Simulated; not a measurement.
# Ge5Cl: one candidate of a structure search, part 3 of 3

The task: take a trial cell of Ge5Cl to zero force and stress.

DFT PBE, scalar-relativistic, plane waves, PAW.

**4. Changed: chi_scale 0.0**

The input, input.yaml:

```yaml
crystal:
  lattice:
    - [5.4972916131, 2.8e-09, 0.0]
    - [-2.748645809, 4.7607941876, 0.0]
    - [0.0, 0.0, 4.8442120782]
  atoms:
    - { symbol: Ge, position: [0.3333333333, 0.6666666667, 0.0] }
    - { symbol: Ge, position: [0.6666666667, 0.3333333333, 0.0] }
    - { symbol: Ge, position: [0.5, 0.0, 0.5] }
    - { symbol: Ge, position: [0.5, 0.5, 0.5] }
    - { symbol: Ge, position: [0.0, 0.5, 0.5] }
    - { symbol: Cl, position: [0.0, 0.0, 0.0] }
basis:
  ecutwfc: 420
kpoints:
  mp_grid: { grid: [12, 12, 8] }
hamiltonian:
  xc: pbe
scf:
  occupations: { method: gaussian, width: 0.1 }
  initial_density: { chi_scale: 0.0 }
output:
  forces: true
  eigenvalues: true
  stress: true
```

Launch:

```
$ dft run input.yaml --threads 1 --pin off --max-ram 2048MiB --backend cpu --events-out ev --progress --plain --runs-dir out
```

The program printed (excerpt; [...] marks lines left out):

```text
Warning: RAYON_NUM_THREADS=1 ignored (pool sized by the plan → 1); use --threads N
[...]
Pseudopotentials: kind: paw
Pseudopotential: Ge, paw, valence charge 14, recommended cutoff 420 eV (normal), Ge.paw
Pseudopotential: Cl, paw, valence charge 7, recommended cutoff 420 eV (normal), Cl.paw
Functional definition: PBE
[...]
Crystal: 6 atoms, lattice volume = 126.780 Å³
[...]
  atom   3  Ge     0.00000000     0.00000000     0.00000000
  atom   4  Ge    -0.00000000     0.00000000     0.00000000
  atom   5  Ge    -0.00000000     0.00000000     0.00000000
  atom   6  Cl    -0.00000000    -0.00000000     0.00000000
[...]
--- Stress (GPa, compression-positive) ---
       -0.004518       0.000000       0.000000
        0.000000      -0.004518      -0.000000
        0.000000      -0.000000       0.020559
  P = ⅓ Tr σ = 0.0038 GPa (0.038 kbar)
--- Band table (eV; the first three rows and the last of 95) ---
[...]
```

It took 31 s on 1 thread of Arm Neoverse V2, shared host; peak memory 0.6 GiB.

```
    run     ending  energy change  pressure (GPa)  gap (eV)  force (eV/Å)  cycles     time
 step 3  converged              0             0.0      0.00          0.00       -  3.7 min
variant  converged   0.0 meV/atom             0.0      0.00          0.00       7     31 s
```

With the changed start the energy agrees within 0.5 meV/atom.

**5. Results**

What follows sums up all 3 parts.

```
                                                              quantity                                                                       value
                                symmetry at the end (tolerance 0.05 Å)                                                space group P6/mmm (No. 191)
                                                     conventional cell  a = 5.497 Å, b = 5.497 Å, c = 4.844 Å, α = 90.00°, β = 90.00°, γ = 120.00°
                                                                volume                                                               21.13 Å³/atom
energy over the elements (uncorrected; H, N, O, F and Cl as molecules)                                                               +0.22 eV/atom
                                                       gap on the mesh                                                                none (metal)
```

What this shows: The space group P6/mmm (No. 191) is kept, at nearly the size of the first guess. With a positive formation energy it can't be a ground state. No finished test with a distortion of lower symmetry is shown, so the end may be a saddle point. The final runs have no spin polarisation, so no magnetic state was tried and one may lie lower.
